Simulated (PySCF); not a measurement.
# C₂H₈GeSi₂: core binding energies at several levels of theory, part 2 of 4

PySCF 2.14.0. Atoms count from 0. Earlier steps stand in the parts before.

## (5) X-ray photoelectron lines: PBE0, X2C

Job settings and geometry (Å):

```
{"job": {"kind": "xps", "xc": "PBE0"}, "charge": 0, "multiplicity": 1}
Si     2.287477     0.542531    -0.279820
Si     0.141825    -0.162759    -0.901947
C     -0.584163    -1.483922     0.243754
C     -1.602703    -0.887988     0.905132
Ge    -1.699341     0.929830     0.160085
H      2.648263     1.806160    -0.996049
H      2.305375     0.803254     1.192959
H      3.323315    -0.490942    -0.596271
H      0.096405    -0.465306    -2.369023
H     -0.277795    -2.523366     0.422940
H     -2.202392    -1.384863     1.679475
H     -2.984308     1.226379    -0.636213
H     -1.461337     2.074905     1.164532
```

Method: delta-SCF UKS PBE0, pcX-2 on the ionised atom, pcseg-1 elsewhere, spin-free X2C.

The program printed:

```text
ground state, core basis on atom 0 (Si), 173 functions
  cycle   1  E = -2754.49986600  |g| = 2.68e-01
  cycle   2  E = -2754.48790297  |g| = 3.26e-01
  cycle   3  E = -2754.51974347  |g| = 3.35e-02
  cycle   4  E = -2754.52011949  |g| = 7.37e-03
  cycle   5  E = -2754.52013988  |g| = 1.96e-03
  cycle   6  E = -2754.52013994  |g| = 4.90e-04
  E(ground) = -2754.52303481 Eh
hole in Si 1s of atom 0
  cycle   1  E = -2685.66659266  |g| = 4.38e+00
  cycle   2  E = -2686.02550985  |g| = 1.91e+00
  cycle   3  E = -2686.54598068  |g| = 5.78e-01
  cycle   4  E = -2686.70994758  |g| = 2.73e-01
  cycle   5  E = -2686.75266505  |g| = 1.14e-01
  cycle   6  E = -2686.75955273  |g| = 2.51e-02
  cycle   7  E = -2686.75983895  |g| = 1.07e-02
  cycle   8  E = -2686.75990509  |g| = 2.08e-03
  cycle   9  E = -2686.75990656  |g| = 2.90e-04
  E(ion) = -2686.76279306 Eh   <S^2> = 0.7520   hole on atom = 1.000   binding energy = 1843.850 eV
hole in Si 2p of atom 0
  cycle   1  E = -2750.27611574  |g| = 1.22e+00
  cycle   2  E = -2750.27066009  |g| = 9.51e-01
  cycle   3  E = -2750.58862365  |g| = 2.01e-01
  cycle   4  E = -2750.61108624  |g| = 1.07e-01
  cycle   5  E = -2750.61703218  |g| = 4.30e-02
  cycle   6  E = -2750.61804170  |g| = 1.06e-02
  cycle   7  E = -2750.61810094  |g| = 2.25e-03
  cycle   8  E = -2750.61810401  |g| = 7.53e-04
  cycle   9  E = -2750.61810476  |g| = 1.97e-04
  E(ion) = -2750.62097971 Eh   <S^2> = 0.7535   hole on atom = 1.002   binding energy = 106.180 eV
  2p3/2 = 105.971 eV   2p1/2 = 106.587 eV
ground state, core basis on atom 1 (Si), 173 functions
  cycle   1  E = -2754.52178397  |g| = 2.07e-01
  cycle   2  E = -2754.52180814  |g| = 2.32e-02
  cycle   3  E = -2754.52174297  |g| = 2.40e-02
  cycle   4  E = -2754.52187480  |g| = 8.20e-03
  cycle   5  E = -2754.52189439  |g| = 9.74e-04
  cycle   6  E = -2754.52189624  |g| = 7.42e-05
  E(ground) = -2754.52482263 Eh
hole in Si 1s of atom 1
  cycle   1  E = -2685.66230437  |g| = 4.39e+00
  cycle   2  E = -2685.86407554  |g| = 2.02e+00
  cycle   3  E = -2686.37595228  |g| = 7.66e-01
  cycle   4  E = -2686.68598548  |g| = 3.63e-01
  cycle   5  E = -2686.75709649  |g| = 1.58e-01
  cycle   6  E = -2686.77024709  |g| = 1.75e-02
  cycle   7  E = -2686.77036805  |g| = 1.01e-02
  cycle   8  E = -2686.77043222  |g| = 1.09e-03
  cycle   9  E = -2686.77043216  |g| = 3.41e-04
  E(ion) = -2686.77333285 Eh   <S^2> = 0.7522   hole on atom = 1.000   binding energy = 1843.612 eV
hole in Si 2p of atom 1
  cycle   1  E = -2750.27269389  |g| = 1.23e+00
  cycle   2  E = -2750.14750196  |g| = 1.08e+00
  cycle   3  E = -2750.57674217  |g| = 2.76e-01
  cycle   4  E = -2750.61648477  |g| = 1.44e-01
  cycle   5  E = -2750.62691202  |g| = 4.86e-02
  cycle   6  E = -2750.62824312  |g| = 8.37e-03
  cycle   7  E = -2750.62828813  |g| = 1.63e-03
  cycle   8  E = -2750.62829014  |g| = 4.80e-04
  E(ion) = -2750.63118600 Eh   <S^2> = 0.7549   hole on atom = 1.002   binding energy = 105.951 eV
  2p3/2 = 105.723 eV   2p1/2 = 106.339 eV
ground state, core basis on atom 2 (C), 162 functions
  cycle   1  E = -2754.45911766  |g| = 5.86e-02
  cycle   2  E = -2754.45906621  |g| = 2.03e-02
  cycle   3  E = -2754.45901866  |g| = 2.43e-02
  cycle   4  E = -2754.45918463  |g| = 3.46e-03
  cycle   5  E = -2754.45918647  |g| = 3.43e-04
  E(ground) = -2754.46197111 Eh
hole in C 1s of atom 2
  cycle   1  E = -2743.22628955  |g| = 1.52e+00
  cycle   2  E = -2742.31659918  |g| = 1.92e+00
  cycle   3  E = -2743.75283605  |g| = 3.43e-01
  cycle   4  E = -2743.80894408  |g| = 1.29e-01
  cycle   5  E = -2743.81860988  |g| = 3.23e-02
  cycle   6  E = -2743.81928897  |g| = 1.27e-02
  cycle   7  E = -2743.81941210  |g| = 4.87e-03
  cycle   8  E = -2743.81947481  |g| = 2.69e-03
  cycle   9  E = -2743.81951061  |g| = 1.55e-03
  cycle  10  E = -2743.81951561  |g| = 4.70e-04
  E(ion) = -2743.82231235 Eh   <S^2> = 0.7894   hole on atom = 1.000   binding energy = 289.520 eV
ground state, core basis on atom 3 (C), 162 functions
  cycle   1  E = -2754.45998337  |g| = 6.08e-02
  cycle   2  E = -2754.45970791  |g| = 3.90e-02
  cycle   3  E = -2754.45975733  |g| = 3.60e-02
  cycle   4  E = -2754.46010409  |g| = 1.59e-03
  cycle   5  E = -2754.46010403  |g| = 1.50e-04
  E(ground) = -2754.46273052 Eh
hole in C 1s of atom 3
  cycle   1  E = -2743.22014952  |g| = 1.52e+00
  cycle   2  E = -2741.98867102  |g| = 2.04e+00
  cycle   3  E = -2743.71405029  |g| = 4.01e-01
  cycle   4  E = -2743.79203721  |g| = 1.91e-01
  cycle   5  E = -2743.81598455  |g| = 7.84e-02
  cycle   6  E = -2743.81883712  |g| = 1.53e-02
  cycle   7  E = -2743.81904779  |g| = 6.08e-03
  cycle   8  E = -2743.81911991  |g| = 3.02e-03
  cycle   9  E = -2743.81916264  |g| = 1.61e-03
  cycle  10  E = -2743.81917127  |g| = 4.24e-04
  E(ion) = -2743.82189995 Eh   <S^2> = 0.7923   hole on atom = 1.000   binding energy = 289.552 eV
```

Run time: 96 s. Hardware: 1 thread of Arm Neoverse N1, shared host; peak memory 0.8 GiB.

The holes in one table. −ε is the ground-state orbital energy:

| hole | stands for | environment | ΔSCF (eV; 2p as the shell's mean) | −ε (eV) | ⟨S²⟩ |
| --- | --- | --- | --- | --- | --- |
| Si1s on Si0 | Si0 | silicon bonded to Si, 3 H | 1843.85 | 1806.6 | 0.752 |
| Si2p on Si0 | Si0 | silicon bonded to Si, 3 H | 106.18 | 99.5 | 0.754 |
| Si1s on Si1 | Si1 | silicon bonded to C, Ge, Si, H, in a 4-membered ring | 1843.61 | 1806.7 | 0.752 |
| Si2p on Si1 | Si1 | silicon bonded to C, Ge, Si, H, in a 4-membered ring | 105.93 | 99.6 | 0.755 |
| C1s on C2 | C2 | alkene CH | 289.52 | 278.7 | 0.789 |
| C1s on C3 | C3 | alkene CH | 289.55 | 278.9 | 0.792 |

With the spin-orbit splitting: Si0 2p3/2 105.97, 2p1/2 106.59 eV; Si1 2p3/2 105.72, 2p1/2 106.34 eV. The table gives each 2p level as the mean over the whole 2p shell (two parts 2p3/2, one part 2p1/2), which differs a little from the single hole in the log.

## (6) Core-electron binding energies: PBE, X2C

Settings changed since step 5:

```diff
@@ -1,2 +1,2 @@
-{"job": {"kind": "xps", "xc": "PBE0"}, "charge": 0, "multiplicity": 1}
+{"job": {"kind": "xps", "xc": "PBE"}, "charge": 0, "multiplicity": 1}
 Si     2.287477     0.542531    -0.279820
```

With the program's defaults for keys left out, this is: delta-SCF UKS PBE, pcX-2 on the ionised atom, pcseg-1 elsewhere, spin-free X2C.

The program printed:

```text
ground state, core basis on atom 0 (Si), 173 functions
  cycle   1  E = -2754.36705958  |g| = 3.96e-01
  cycle   2  E = -2754.25573526  |g| = 7.08e-01
  cycle   3  E = -2754.40994443  |g| = 7.53e-02
  cycle   4  E = -2754.41218012  |g| = 1.95e-02
  cycle   5  E = -2754.41231584  |g| = 9.44e-03
  cycle   6  E = -2754.41232859  |g| = 6.40e-03
  cycle   7  E = -2754.41234182  |g| = 7.70e-04
  cycle   8  E = -2754.41234172  |g| = 2.01e-04
  E(ground) = -2754.41634286 Eh
hole in Si 1s of atom 0
  cycle   1  E = -2685.59103267  |g| = 4.42e+00
  cycle   2  E = -2682.18900637  |g| = 3.18e+00
  cycle   3  E = -2669.15564969  |g| = 3.18e+00
  cycle   4  E = -2686.39303485  |g| = 6.17e-01
  cycle   5  E = -2686.32251563  |g| = 7.69e-01
  cycle   6  E = -2686.65136620  |g| = 2.78e-01
  cycle   7  E = -2686.68037805  |g| = 1.43e-01
  cycle   8  E = -2686.69294744  |g| = 2.98e-02
  cycle   9  E = -2686.69353949  |g| = 9.99e-03
  cycle  10  E = -2686.69361711  |g| = 3.37e-03
  cycle  11  E = -2686.69362121  |g| = 1.05e-03
  cycle  12  E = -2686.69362357  |g| = 1.36e-04
  E(ion) = -2686.69762330 Eh   <S^2> = 0.7515   hole on atom = 1.000   binding energy = 1842.720 eV
hole in Si 2p of atom 0
  cycle   1  E = -2750.17661466  |g| = 1.23e+00
  cycle   2  E = -2748.98329749  |g| = 1.73e+00
  cycle   3  E = -2750.28621808  |g| = 5.51e-01
  cycle   4  E = -2750.44573245  |g| = 3.49e-01
  cycle   5  E = -2750.49432721  |g| = 2.13e-01
  cycle   6  E = -2750.51982430  |g| = 5.96e-02
  cycle   7  E = -2750.52186226  |g| = 1.83e-02
  cycle   8  E = -2750.52206656  |g| = 5.70e-03
  cycle   9  E = -2750.52208614  |g| = 9.68e-04
  cycle  10  E = -2750.52208829  |g| = 2.92e-04
  E(ion) = -2750.52607378 Eh   <S^2> = 0.7521   hole on atom = 1.002   binding energy = 105.860 eV
  2p3/2 = 105.647 eV   2p1/2 = 106.270 eV
ground state, core basis on atom 1 (Si), 173 functions
  cycle   1  E = -2754.41344502  |g| = 2.66e-01
  cycle   2  E = -2754.41325399  |g| = 4.51e-02
  cycle   3  E = -2754.41183276  |g| = 7.81e-02
  cycle   4  E = -2754.41348304  |g| = 2.59e-02
  cycle   5  E = -2754.41365679  |g| = 4.14e-03
  cycle   6  E = -2754.41366487  |g| = 4.53e-04
  E(ground) = -2754.41770935 Eh
hole in Si 1s of atom 1
  cycle   1  E = -2685.58718962  |g| = 4.42e+00
  cycle   2  E = -2684.98641224  |g| = 2.55e+00
  cycle   3  E = -2685.39404864  |g| = 1.29e+00
  cycle   4  E = -2686.36202049  |g| = 7.10e-01
  cycle   5  E = -2686.57862308  |g| = 4.72e-01
  cycle   6  E = -2686.70133381  |g| = 5.98e-02
  cycle   7  E = -2686.70273474  |g| = 3.69e-02
  cycle   8  E = -2686.70365333  |g| = 8.34e-03
  cycle   9  E = -2686.70369634  |g| = 2.55e-03
  cycle  10  E = -2686.70370068  |g| = 6.22e-04
  cycle  11  E = -2686.70370028  |g| = 1.19e-04
  E(ion) = -2686.70771738 Eh   <S^2> = 0.7517   hole on atom = 1.000   binding energy = 1842.483 eV
hole in Si 2p of atom 1
  cycle   1  E = -2750.17341606  |g| = 1.24e+00
  cycle   2  E = -2749.52581990  |g| = 1.50e+00
  cycle   3  E = -2750.35817669  |g| = 4.95e-01
  cycle   4  E = -2750.47144437  |g| = 3.17e-01
  cycle   5  E = -2750.52111554  |g| = 1.31e-01
  cycle   6  E = -2750.53106831  |g| = 2.99e-02
  cycle   7  E = -2750.53163933  |g| = 5.80e-03
  cycle   8  E = -2750.53165711  |g| = 1.77e-03
  cycle   9  E = -2750.53165931  |g| = 4.51e-04
  E(ion) = -2750.53567068 Eh   <S^2> = 0.7528   hole on atom = 1.002   binding energy = 105.636 eV
  2p3/2 = 105.401 eV   2p1/2 = 106.024 eV
ground state, core basis on atom 2 (C), 162 functions
  cycle   1  E = -2754.35029966  |g| = 7.33e-02
  cycle   2  E = -2754.34996570  |g| = 3.80e-02
  cycle   3  E = -2754.34934683  |g| = 5.98e-02
  cycle   4  E = -2754.35035949  |g| = 1.28e-02
  cycle   5  E = -2754.35040461  |g| = 1.46e-03
  cycle   6  E = -2754.35040744  |g| = 3.60e-04
  E(ground) = -2754.35425515 Eh
hole in C 1s of atom 2
  cycle   1  E = -2743.13061702  |g| = 1.53e+00
  cycle   2  E = -2740.73722719  |g| = 2.49e+00
  cycle   3  E = -2743.46292113  |g| = 6.02e-01
  cycle   4  E = -2743.44540416  |g| = 6.96e-01
  cycle   5  E = -2743.70421927  |g| = 1.81e-01
  cycle   6  E = -2743.72023329  |g| = 6.91e-02
  cycle   7  E = -2743.72369527  |g| = 1.38e-02
  cycle   8  E = -2743.72382933  |g| = 2.78e-03
  cycle   9  E = -2743.72383825  |g| = 1.12e-03
  cycle  10  E = -2743.72383923  |g| = 4.52e-04
  E(ion) = -2743.72771599 Eh   <S^2> = 0.7751   hole on atom = 1.000   binding energy = 289.163 eV
ground state, core basis on atom 3 (C), 162 functions
  cycle   1  E = -2754.35106853  |g| = 7.57e-02
  cycle   2  E = -2754.34984794  |g| = 7.19e-02
  cycle   3  E = -2754.34974494  |g| = 7.35e-02
  cycle   4  E = -2754.35123653  |g| = 5.46e-03
  cycle   5  E = -2754.35124794  |g| = 7.14e-04
  cycle   6  E = -2754.35125086  |g| = 3.68e-04
  E(ground) = -2754.35488651 Eh
hole in C 1s of atom 3
  cycle   1  E = -2743.12491286  |g| = 1.53e+00
  cycle   2  E = -2740.70011664  |g| = 2.50e+00
  cycle   3  E = -2743.45631807  |g| = 6.10e-01
  cycle   4  E = -2743.49018495  |g| = 5.96e-01
  cycle   5  E = -2743.71031344  |g| = 1.58e-01
  cycle   6  E = -2743.71833911  |g| = 9.21e-02
  cycle   7  E = -2743.72364386  |g| = 1.35e-02
  cycle   8  E = -2743.72379329  |g| = 2.70e-03
  cycle   9  E = -2743.72380159  |g| = 1.13e-03
  cycle  10  E = -2743.72380274  |g| = 5.14e-04
  cycle  11  E = -2743.72380387  |g| = 1.99e-04
  E(ion) = -2743.72757376 Eh   <S^2> = 0.7773   hole on atom = 1.000   binding energy = 289.184 eV
```

Run time: 42 s. Hardware: 1 thread of Arm Neoverse N1, shared host; peak memory 0.6 GiB.

The holes in one table. −ε is the ground-state orbital energy:

| hole | stands for | environment | ΔSCF (eV; 2p as the shell's mean) | −ε (eV) | ⟨S²⟩ |
| --- | --- | --- | --- | --- | --- |
| Si1s on Si0 | Si0 | silicon bonded to Si, 3 H | 1842.72 | 1783.4 | 0.752 |
| Si2p on Si0 | Si0 | silicon bonded to Si, 3 H | 105.85 | 94.0 | 0.752 |
| Si1s on Si1 | Si1 | silicon bonded to C, Ge, Si, H, in a 4-membered ring | 1842.48 | 1783.5 | 0.752 |
| Si2p on Si1 | Si1 | silicon bonded to C, Ge, Si, H, in a 4-membered ring | 105.61 | 94.1 | 0.753 |
| C1s on C2 | C2 | alkene CH | 289.16 | 269.4 | 0.775 |
| C1s on C3 | C3 | alkene CH | 289.18 | 269.6 | 0.777 |

With the spin-orbit splitting: Si0 2p3/2 105.65, 2p1/2 106.27 eV; Si1 2p3/2 105.40, 2p1/2 106.02 eV. The table gives each 2p level as the mean over the whole 2p shell (two parts 2p3/2, one part 2p1/2), which differs a little from the single hole in the log.

(Part 2 of 4 ends here.)
